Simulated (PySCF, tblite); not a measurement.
# C2H11AlNO3Si2 radical, an adsorbate on a surface model (silica 2-ring): infrared bands and interaction energy, part 2 of 4

tblite 0.8.0 and PySCF 2.14.0. Atoms count from 0, parts from 1. The steps go on from the part before.

### Step 5. Counterpoise and decomposition: PBE-D3(BJ)/def2-SVP

What the job is given:

```
{"job": {"kind": "inter", "xc": "PBE", "basis": "def2-SVP", "disp": "d3bj"}, "charge": 0, "multiplicity": 2, "parts": [{"atoms": "0-16", "charge": 0, "multiplicity": 1}, {"atoms": "17-19", "charge": 0, "multiplicity": 2}]}
O     -2.052261    -2.266413     1.315383
Si    -1.889850    -3.374059     0.090822
O     -1.778691    -2.121015    -0.991005
Si    -1.961220    -0.995407     0.233027
O     -0.705806    -0.050238     0.431312
Al     0.847022     0.602483     0.687343
C      0.647938     2.640119     0.928651
C      1.912924     0.524296    -1.081738
H     -0.640179    -4.095348     0.193190
H     -3.136802    -4.079689    -0.101971
H     -3.216052    -0.293070     0.128510
H      0.159883     3.036553     0.043097
H      1.628880     3.080783     1.058714
H      0.035480     2.816960     1.807451
H      1.338100     1.071270    -1.823065
H      2.893962     0.963963    -0.946342
H      1.997013    -0.519636    -1.366893
N      1.794573    -0.138946     2.023818
H      2.695629     0.147572     2.378110
H      1.483304    -0.930856     2.571531
```

Level: PBE-D3(BJ)/def2-SVP interaction energy, counterpoise and uncorrected, gas phase.

Log:

```text
part 1, own basis, geometry of the cluster
coarse grid: 15888 points
cycle   1  E = -1126.8964227591  dE =  1.117e+00  |g| = 1.546e+00  |ddm| = 4.390e+00
cycle   2  E = -1123.3913269173  dE =  3.505e+00  |g| = 3.694e+00  |ddm| = 5.375e+00
cycle   3  E = -1127.2633304868  dE = -3.872e+00  |g| = 7.347e-01  |ddm| = 4.667e+00
cycle   4  E = -1127.3935555667  dE = -1.302e-01  |g| = 2.357e-01  |ddm| = 9.145e-01
cycle   5  E = -1127.4041653022  dE = -1.061e-02  |g| = 1.595e-01  |ddm| = 4.056e-01
cycle   6  E = -1127.4091779332  dE = -5.013e-03  |g| = 5.128e-02  |ddm| = 1.672e-01
cycle   7  E = -1127.4097802397  dE = -6.023e-04  |g| = 1.849e-02  |ddm| = 7.511e-02
cycle   8  E = -1127.4098813946  dE = -1.012e-04  |g| = 2.283e-03  |ddm| = 2.430e-02
cycle   9  E = -1127.4098826537  dE = -1.259e-06  |g| = 9.457e-04  |ddm| = 4.010e-03
final grid: 140136 points
cycle  10  E = -1127.6271690488  dE =  1.516e-05  |g| = 1.901e-02  |ddm| = 3.047e-02
cycle  11  E = -1127.6268966866  dE =  2.724e-04  |g| = 3.931e-02  |ddm| = 5.002e-02
cycle  12  E = -1127.6272462793  dE = -3.496e-04  |g| = 3.501e-03  |ddm| = 3.600e-02
cycle  13  E = -1127.6272488859  dE = -2.607e-06  |g| = 6.693e-04  |ddm| = 3.206e-03
cycle  14  E = -1127.6272490125  dE = -1.265e-07  |g| = 1.174e-04  |ddm| = 9.547e-04
cycle  15  E = -1127.6272490159  dE = -3.426e-09  |g| = 2.998e-05  |ddm| = 1.596e-04
cycle  16  E = -1127.6272490161  dE = -2.306e-10  |g| = 1.181e-05  |ddm| = 4.593e-05
converged SCF energy = -1127.6272490161

part 2, own basis, geometry of the cluster
coarse grid: 2304 points
cycle   1  E = -55.7349480510  dE = -7.554e-02  |g| = 1.711e-01  |ddm| = 1.068e+00
cycle   2  E = -55.7264114294  dE =  8.537e-03  |g| = 2.221e-01  |ddm| = 4.212e-01
cycle   3  E = -55.7498033472  dE = -2.339e-02  |g| = 1.754e-02  |ddm| = 2.468e-01
cycle   4  E = -55.7499459837  dE = -1.426e-04  |g| = 3.283e-03  |ddm| = 1.565e-02
cycle   5  E = -55.7499520558  dE = -6.072e-06  |g| = 4.445e-04  |ddm| = 3.169e-03
final grid: 21736 points
cycle   6  E = -55.7537554756  dE = -1.526e-06  |g| = 4.981e-03  |ddm| = 8.735e-03
cycle   7  E = -55.7537431738  dE =  1.230e-05  |g| = 7.171e-03  |ddm| = 1.145e-02
cycle   8  E = -55.7537671557  dE = -2.398e-05  |g| = 7.107e-05  |ddm| = 6.840e-03
cycle   9  E = -55.7537671590  dE = -3.254e-09  |g| = 2.072e-05  |ddm| = 8.599e-05
cycle  10  E = -55.7537671594  dE = -4.309e-10  |g| = 5.062e-06  |ddm| = 4.225e-05
converged SCF energy = -55.7537671594

part 1, own basis, relaxed alone
coarse grid: 15888 points
cycle   1  E = -1126.9756772637  dE =  1.065e+00  |g| = 1.525e+00  |ddm| = 4.363e+00
cycle   2  E = -1125.1601478396  dE =  1.816e+00  |g| = 3.224e+00  |ddm| = 4.390e+00
cycle   3  E = -1127.4085855201  dE = -2.248e+00  |g| = 4.250e-01  |ddm| = 3.437e+00
cycle   4  E = -1127.4432535265  dE = -3.467e-02  |g| = 2.282e-01  |ddm| = 5.785e-01
cycle   5  E = -1127.4529873856  dE = -9.734e-03  |g| = 7.829e-02  |ddm| = 2.158e-01
cycle   6  E = -1127.4543110174  dE = -1.324e-03  |g| = 1.689e-02  |ddm| = 8.231e-02
cycle   7  E = -1127.4543823400  dE = -7.132e-05  |g| = 4.012e-03  |ddm| = 2.113e-02
cycle   8  E = -1127.4543860796  dE = -3.740e-06  |g| = 7.036e-04  |ddm| = 4.810e-03
final grid: 140136 points
cycle   9  E = -1127.6712524138  dE =  1.372e-05  |g| = 1.893e-02  |ddm| = 3.068e-02
cycle  10  E = -1127.6710343950  dE =  2.180e-04  |g| = 3.733e-02  |ddm| = 4.500e-02
cycle  11  E = -1127.6713260738  dE = -2.917e-04  |g| = 3.521e-03  |ddm| = 3.119e-02
cycle  12  E = -1127.6713287351  dE = -2.661e-06  |g| = 4.689e-04  |ddm| = 3.026e-03
cycle  13  E = -1127.6713287759  dE = -4.078e-08  |g| = 2.150e-04  |ddm| = 6.155e-04
cycle  14  E = -1127.6713287861  dE = -1.026e-08  |g| = 3.263e-05  |ddm| = 2.083e-04
cycle  15  E = -1127.6713287864  dE = -2.988e-10  |g| = 8.993e-06  |ddm| = 5.145e-05
converged SCF energy = -1127.6713287864

part 2, own basis, relaxed alone
coarse grid: 2304 points
cycle   1  E = -55.7347783251  dE = -7.860e-02  |g| = 1.710e-01  |ddm| = 1.067e+00
cycle   2  E = -55.7263652398  dE =  8.413e-03  |g| = 2.212e-01  |ddm| = 4.171e-01
cycle   3  E = -55.7495704313  dE = -2.321e-02  |g| = 1.811e-02  |ddm| = 2.456e-01
cycle   4  E = -55.7497226538  dE = -1.522e-04  |g| = 3.283e-03  |ddm| = 1.628e-02
cycle   5  E = -55.7497287827  dE = -6.129e-06  |g| = 4.457e-04  |ddm| = 3.213e-03
final grid: 21736 points
cycle   6  E = -55.7533990482  dE = -2.292e-06  |g| = 4.918e-03  |ddm| = 9.087e-03
cycle   7  E = -55.7533869566  dE =  1.209e-05  |g| = 7.095e-03  |ddm| = 1.129e-02
cycle   8  E = -55.7534104630  dE = -2.351e-05  |g| = 7.313e-05  |ddm| = 6.756e-03
cycle   9  E = -55.7534104663  dE = -3.302e-09  |g| = 1.882e-05  |ddm| = 8.068e-05
cycle  10  E = -55.7534104667  dE = -4.149e-10  |g| = 3.252e-06  |ddm| = 4.284e-05
converged SCF energy = -55.7534104667

cluster
final grid: 161872 points
cycle   1  E = -1183.3640488772  dE = -4.055e-03  |g| = 4.617e-01  |ddm| = 1.272e+00
cycle   2  E = -1182.5437122413  dE =  8.203e-01  |g| = 1.237e+00  |ddm| = 1.849e+00
cycle   3  E = -1183.4877295035  dE = -9.440e-01  |g| = 7.998e-02  |ddm| = 1.470e+00
cycle   4  E = -1183.4893603628  dE = -1.631e-03  |g| = 6.436e-02  |ddm| = 1.913e-01
cycle   5  E = -1183.4921962429  dE = -2.836e-03  |g| = 1.771e-02  |ddm| = 8.723e-02
cycle   6  E = -1183.4922730963  dE = -7.685e-05  |g| = 9.595e-03  |ddm| = 2.776e-02
cycle   7  E = -1183.4923393238  dE = -6.623e-05  |g| = 3.424e-03  |ddm| = 1.622e-02
cycle   8  E = -1183.4923441747  dE = -4.851e-06  |g| = 2.306e-03  |ddm| = 6.457e-03
cycle   9  E = -1183.4923472857  dE = -3.111e-06  |g| = 8.201e-04  |ddm| = 2.199e-03
cycle  10  E = -1183.4923477584  dE = -4.727e-07  |g| = 2.961e-04  |ddm| = 9.544e-04
cycle  11  E = -1183.4923478057  dE = -4.737e-08  |g| = 7.653e-05  |ddm| = 3.583e-04
cycle  12  E = -1183.4923478077  dE = -1.947e-09  |g| = 4.190e-05  |ddm| = 1.102e-04
cycle  13  E = -1183.4923478081  dE = -3.974e-10  |g| = 3.000e-05  |ddm| = 3.983e-05
converged SCF energy = -1183.4923478081

part 1 in the basis of the cluster
final grid: 161872 points
cycle   1  E = -1127.6290306896  dE = -1.789e-03  |g| = 3.826e-03  |ddm| = 2.237e-01
cycle   2  E = -1127.6290292536  dE =  1.436e-06  |g| = 4.427e-03  |ddm| = 7.161e-03
cycle   3  E = -1127.6290322235  dE = -2.970e-06  |g| = 2.352e-03  |ddm| = 5.118e-03
cycle   4  E = -1127.6290332536  dE = -1.030e-06  |g| = 4.381e-04  |ddm| = 1.962e-03
cycle   5  E = -1127.6290333007  dE = -4.719e-08  |g| = 1.019e-04  |ddm| = 5.537e-04
cycle   6  E = -1127.6290333030  dE = -2.251e-09  |g| = 2.372e-05  |ddm| = 1.163e-04
cycle   7  E = -1127.6290333032  dE = -1.519e-10  |g| = 7.135e-06  |ddm| = 4.353e-05
converged SCF energy = -1127.6290333032

part 2 in the basis of the cluster
final grid: 161872 points
cycle   1  E = -55.7616968601  dE = -7.933e-03  |g| = 2.777e-02  |ddm| = 4.603e-01
cycle   2  E = -55.7612546277  dE =  4.422e-04  |g| = 4.174e-02  |ddm| = 8.418e-02
cycle   3  E = -55.7620775299  dE = -8.229e-04  |g| = 1.299e-03  |ddm| = 4.649e-02
cycle   4  E = -55.7620782244  dE = -6.945e-07  |g| = 2.285e-04  |ddm| = 1.585e-03
cycle   5  E = -55.7620782484  dE = -2.409e-08  |g| = 2.391e-05  |ddm| = 2.064e-04
cycle   6  E = -55.7620782488  dE = -3.837e-10  |g| = 3.528e-06  |ddm| = 3.436e-05
converged SCF energy = -55.7620782488

Interaction energy (kcal/mol)
  counterpoise      -65.366
  uncorrected       -71.708
  dispersion part    -1.839
  deformation        27.139
  binding           -38.227

Decomposition of the uncorrected value (kcal/mol)
  electrostatic    -107.020
  Pauli             120.205
  orbital           -83.053
  dispersion         -1.839

Charge of each part in the cluster: 0.291 -0.291
```

Wall time 2.8 min (1 thread of Intel Xeon Platinum 8375C at 2.90GHz, shared host); peak memory 0.56 GiB.

In short: -65.37 kcal/mol with counterpoise, basis-set superposition error 6.34.

The parts are deformed by 27.14 kcal/mol, far from their own shapes, so the interaction energy overstates the binding by that much, and the relaxed parts may be other isomers.

### Step 6. Interaction energy: PW91/ma-def2-SVP Al:def2-SVP C:def2-SVP H:def2-SVP N:def2-SVP O:def2-SVP Si:def2-SVP

Same as in step 5 but for these lines:

```diff
@@ -1,2 +1,2 @@
-{"job": {"kind": "inter", "xc": "PBE", "basis": "def2-SVP", "disp": "d3bj"}, "charge": 0, "multiplicity": 2, "parts": [{"atoms": "0-16", "charge": 0, "multiplicity": 1}, {"atoms": "17-19", "charge": 0, "multiplicity": 2}]}
+{"job": {"kind": "inter", "xc": "PW91", "basis": {"default": "ma-def2-SVP", "Al": "def2-SVP", "C": "def2-SVP", "H": "def2-SVP", "N": "def2-SVP", "O": "def2-SVP", "Si": "def2-SVP"}, "scf": {"guess": "sap"}}, "charge": 0, "multiplicity": 2, "parts": [{"atoms": "0-16", "charge": 0, "multiplicity": 1}, {"atoms": "17-19", "charge": 0, "multiplicity": 2}]}
 O     -2.052261    -2.266413     1.315383
```

Method: PW91/ma-def2-SVP Al:def2-SVP C:def2-SVP H:def2-SVP N:def2-SVP O:def2-SVP Si:def2-SVP interaction energy, counterpoise and uncorrected, gas phase.

Log:

```text
part 1, own basis, geometry of the cluster
final grid: 140136 points
cycle   1  E = -1118.4384606581  dE =  7.635e+00  |g| = 5.313e+00  |ddm| = 1.626e+01
cycle   2  E = -1108.5949907686  dE =  9.843e+00  |g| = 7.413e+00  |ddm| = 1.786e+01
cycle   3  E = -1127.7845183418  dE = -1.919e+01  |g| = 1.163e+00  |ddm| = 7.922e+00
cycle   4  E = -1128.0789376663  dE = -2.944e-01  |g| = 7.928e-01  |ddm| = 2.890e+00
cycle   5  E = -1128.2228507401  dE = -1.439e-01  |g| = 4.144e-01  |ddm| = 1.240e+00
cycle   6  E = -1128.2546072618  dE = -3.176e-02  |g| = 1.343e-01  |ddm| = 4.051e-01
cycle   7  E = -1128.2578528459  dE = -3.246e-03  |g| = 3.119e-02  |ddm| = 1.051e-01
cycle   8  E = -1128.2581048914  dE = -2.520e-04  |g| = 1.604e-02  |ddm| = 5.181e-02
cycle   9  E = -1128.2581489031  dE = -4.401e-05  |g| = 9.626e-03  |ddm| = 2.579e-02
cycle  10  E = -1128.2581750600  dE = -2.616e-05  |g| = 2.184e-03  |ddm| = 1.420e-02
cycle  11  E = -1128.2581763389  dE = -1.279e-06  |g| = 5.231e-04  |ddm| = 3.081e-03
cycle  12  E = -1128.2581763810  dE = -4.217e-08  |g| = 3.312e-04  |ddm| = 7.385e-04
cycle  13  E = -1128.2581764026  dE = -2.151e-08  |g| = 7.162e-05  |ddm| = 3.180e-04
cycle  14  E = -1128.2581764035  dE = -9.309e-10  |g| = 3.622e-05  |ddm| = 1.036e-04
cycle  15  E = -1128.2581764038  dE = -2.851e-10  |g| = 8.192e-06  |ddm| = 3.900e-05
converged SCF energy = -1128.2581764038

part 2, own basis, geometry of the cluster
final grid: 21736 points
cycle   1  E = -55.7655563456  dE = -4.506e-01  |g| = 2.509e-01  |ddm| = 6.966e-01
cycle   2  E = -55.7368773732  dE =  2.868e-02  |g| = 3.595e-01  |ddm| = 6.903e-01
cycle   3  E = -55.7996313792  dE = -6.275e-02  |g| = 7.959e-03  |ddm| = 4.023e-01
cycle   4  E = -55.7996792667  dE = -4.789e-05  |g| = 2.391e-03  |ddm| = 1.519e-02
cycle   5  E = -55.7996831349  dE = -3.868e-06  |g| = 5.038e-04  |ddm| = 2.976e-03
cycle   6  E = -55.7996833623  dE = -2.274e-07  |g| = 1.222e-04  |ddm| = 8.010e-04
cycle   7  E = -55.7996833777  dE = -1.542e-08  |g| = 1.498e-05  |ddm| = 2.542e-04
cycle   8  E = -55.7996833778  dE = -1.438e-10  |g| = 6.214e-06  |ddm| = 3.022e-05
converged SCF energy = -55.7996833778

part 1, own basis, relaxed alone
final grid: 140136 points
cycle   1  E = -1119.7026340407  dE =  6.486e+00  |g| = 5.083e+00  |ddm| = 1.601e+01
cycle   2  E = -1109.1402207199  dE =  1.056e+01  |g| = 7.390e+00  |ddm| = 1.749e+01
cycle   3  E = -1127.8657988056  dE = -1.873e+01  |g| = 1.227e+00  |ddm| = 7.575e+00
cycle   4  E = -1128.1621272154  dE = -2.963e-01  |g| = 7.092e-01  |ddm| = 2.539e+00
cycle   5  E = -1128.2949135763  dE = -1.328e-01  |g| = 1.877e-01  |ddm| = 1.009e+00
cycle   6  E = -1128.2979987045  dE = -3.085e-03  |g| = 1.467e-01  |ddm| = 2.398e-01
cycle   7  E = -1128.3019027003  dE = -3.904e-03  |g| = 3.189e-02  |ddm| = 1.168e-01
cycle   8  E = -1128.3021793710  dE = -2.767e-04  |g| = 1.192e-02  |ddm| = 4.702e-02
cycle   9  E = -1128.3022119143  dE = -3.254e-05  |g| = 4.115e-03  |ddm| = 1.350e-02
cycle  10  E = -1128.3022142098  dE = -2.296e-06  |g| = 2.771e-03  |ddm| = 5.708e-03
cycle  11  E = -1128.3022157439  dE = -1.534e-06  |g| = 6.047e-04  |ddm| = 2.541e-03
cycle  12  E = -1128.3022158119  dE = -6.808e-08  |g| = 2.407e-04  |ddm| = 7.284e-04
cycle  13  E = -1128.3022158269  dE = -1.493e-08  |g| = 3.121e-05  |ddm| = 2.643e-04
cycle  14  E = -1128.3022158271  dE = -2.765e-10  |g| = 8.705e-06  |ddm| = 5.501e-05
converged SCF energy = -1128.3022158271

part 2, own basis, relaxed alone
final grid: 21736 points
cycle   1  E = -55.7656018001  dE = -4.500e-01  |g| = 2.490e-01  |ddm| = 6.973e-01
cycle   2  E = -55.7371391016  dE =  2.846e-02  |g| = 3.575e-01  |ddm| = 6.853e-01
cycle   3  E = -55.7992639233  dE = -6.212e-02  |g| = 7.869e-03  |ddm| = 3.997e-01
cycle   4  E = -55.7993113740  dE = -4.745e-05  |g| = 2.282e-03  |ddm| = 1.498e-02
cycle   5  E = -55.7993150146  dE = -3.641e-06  |g| = 4.971e-04  |ddm| = 2.921e-03
cycle   6  E = -55.7993152397  dE = -2.251e-07  |g| = 1.211e-04  |ddm| = 8.052e-04
cycle   7  E = -55.7993152548  dE = -1.508e-08  |g| = 1.126e-05  |ddm| = 2.512e-04
cycle   8  E = -55.7993152549  dE = -1.047e-10  |g| = 2.126e-06  |ddm| = 2.305e-05
converged SCF energy = -55.7993152549

cluster
final grid: 161872 points
cycle   1  E = -1133.3214408077  dE =  4.734e+01  |g| = 6.201e+00  |ddm| = 2.426e+01
cycle   2  E = -870.5404660334  dE =  2.628e+02  |g| = 9.902e+00  |ddm| = 3.175e+01
cycle   3  E = -1149.1930917935  dE = -2.787e+02  |g| = 5.726e+00  |ddm| = 2.190e+01
cycle   4  E = -1100.2349541337  dE =  4.896e+01  |g| = 8.117e+00  |ddm| = 1.980e+01
cycle   5  E = -1183.1072807328  dE = -8.287e+01  |g| = 1.275e+00  |ddm| = 1.782e+01
cycle   6  E = -1179.4385361088  dE =  3.669e+00  |g| = 2.314e+00  |ddm| = 1.066e+01
cycle   7  E = -1183.8766543727  dE = -4.438e+00  |g| = 7.180e-01  |ddm| = 1.043e+01
cycle   8  E = -1183.9524752069  dE = -7.582e-02  |g| = 6.376e-01  |ddm| = 1.319e+00
cycle   9  E = -1184.1230415763  dE = -1.706e-01  |g| = 2.976e-01  |ddm| = 8.062e-01
cycle  10  E = -1184.1448203623  dE = -2.178e-02  |g| = 1.943e-01  |ddm| = 5.065e-01
cycle  11  E = -1184.1683937272  dE = -2.357e-02  |g| = 6.460e-02  |ddm| = 2.887e-01
cycle  12  E = -1184.1696920724  dE = -1.298e-03  |g| = 3.919e-02  |ddm| = 8.798e-02
cycle  13  E = -1184.1702523619  dE = -5.603e-04  |g| = 2.296e-02  |ddm| = 6.522e-02
cycle  14  E = -1184.1703748806  dE = -1.225e-04  |g| = 1.689e-02  |ddm| = 3.786e-02
cycle  15  E = -1184.1705663636  dE = -1.915e-04  |g| = 4.989e-03  |ddm| = 2.006e-02
cycle  16  E = -1184.1705685800  dE = -2.216e-06  |g| = 4.471e-03  |ddm| = 1.244e-02
cycle  17  E = -1184.1705828030  dE = -1.422e-05  |g| = 6.209e-04  |ddm| = 6.406e-03
cycle  18  E = -1184.1705830368  dE = -2.339e-07  |g| = 1.068e-04  |ddm| = 8.010e-04
cycle  19  E = -1184.1705830367  dE =  1.310e-10  |g| = 1.152e-04  |ddm| = 1.573e-04
cycle  20  E = -1184.1705830434  dE = -6.706e-09  |g| = 2.920e-05  |ddm| = 1.490e-04
cycle  21  E = -1184.1705830438  dE = -4.065e-10  |g| = 1.336e-05  |ddm| = 4.496e-05
converged SCF energy = -1184.1705830438

part 1 in the basis of the cluster
final grid: 161872 points
cycle   1  E = -1128.2599611215  dE = -1.792e-03  |g| = 3.799e-03  |ddm| = 2.248e-01
cycle   2  E = -1128.2599594186  dE =  1.703e-06  |g| = 4.609e-03  |ddm| = 7.404e-03
cycle   3  E = -1128.2599627769  dE = -3.358e-06  |g| = 2.261e-03  |ddm| = 5.168e-03
cycle   4  E = -1128.2599637189  dE = -9.420e-07  |g| = 4.602e-04  |ddm| = 1.926e-03
cycle   5  E = -1128.2599637694  dE = -5.051e-08  |g| = 1.167e-04  |ddm| = 5.839e-04
cycle   6  E = -1128.2599637723  dE = -2.895e-09  |g| = 2.738e-05  |ddm| = 1.299e-04
cycle   7  E = -1128.2599637725  dE = -1.960e-10  |g| = 7.571e-06  |ddm| = 4.946e-05
converged SCF energy = -1128.2599637725

part 2 in the basis of the cluster
final grid: 161872 points
cycle   1  E = -55.8077729541  dE = -8.093e-03  |g| = 2.819e-02  |ddm| = 4.662e-01
cycle   2  E = -55.8073332466  dE =  4.397e-04  |g| = 4.220e-02  |ddm| = 8.764e-02
cycle   3  E = -55.8081787714  dE = -8.455e-04  |g| = 1.408e-03  |ddm| = 4.811e-02
cycle   4  E = -55.8081796010  dE = -8.297e-07  |g| = 2.813e-04  |ddm| = 1.752e-03
cycle   5  E = -55.8081796372  dE = -3.610e-08  |g| = 3.014e-05  |ddm| = 2.659e-04
cycle   6  E = -55.8081796377  dE = -5.871e-10  |g| = 4.223e-06  |ddm| = 4.619e-05
converged SCF energy = -55.8081796377

Interaction energy (kcal/mol)
  counterpoise      -64.282
  uncorrected       -70.742
  dispersion part     0.000
  deformation        27.404
  binding           -36.878

Decomposition of the uncorrected value (kcal/mol)
  electrostatic    -106.660
  Pauli             119.076
  orbital           -83.157
  dispersion          0.000

Charge of each part in the cluster: 0.292 -0.292
```

Run time: 3.5 min. Hardware: 1 thread of Intel Xeon Platinum 8375C at 2.90GHz, shared host; peak memory 0.56 GiB.

Counterpoise interaction energy: -64.28 kcal/mol.

The parts are deformed by 27.40 kcal/mol, far from their own shapes, so the interaction energy overstates the binding by that much, and the relaxed parts may be other isomers.

[end of part 2 of 4]
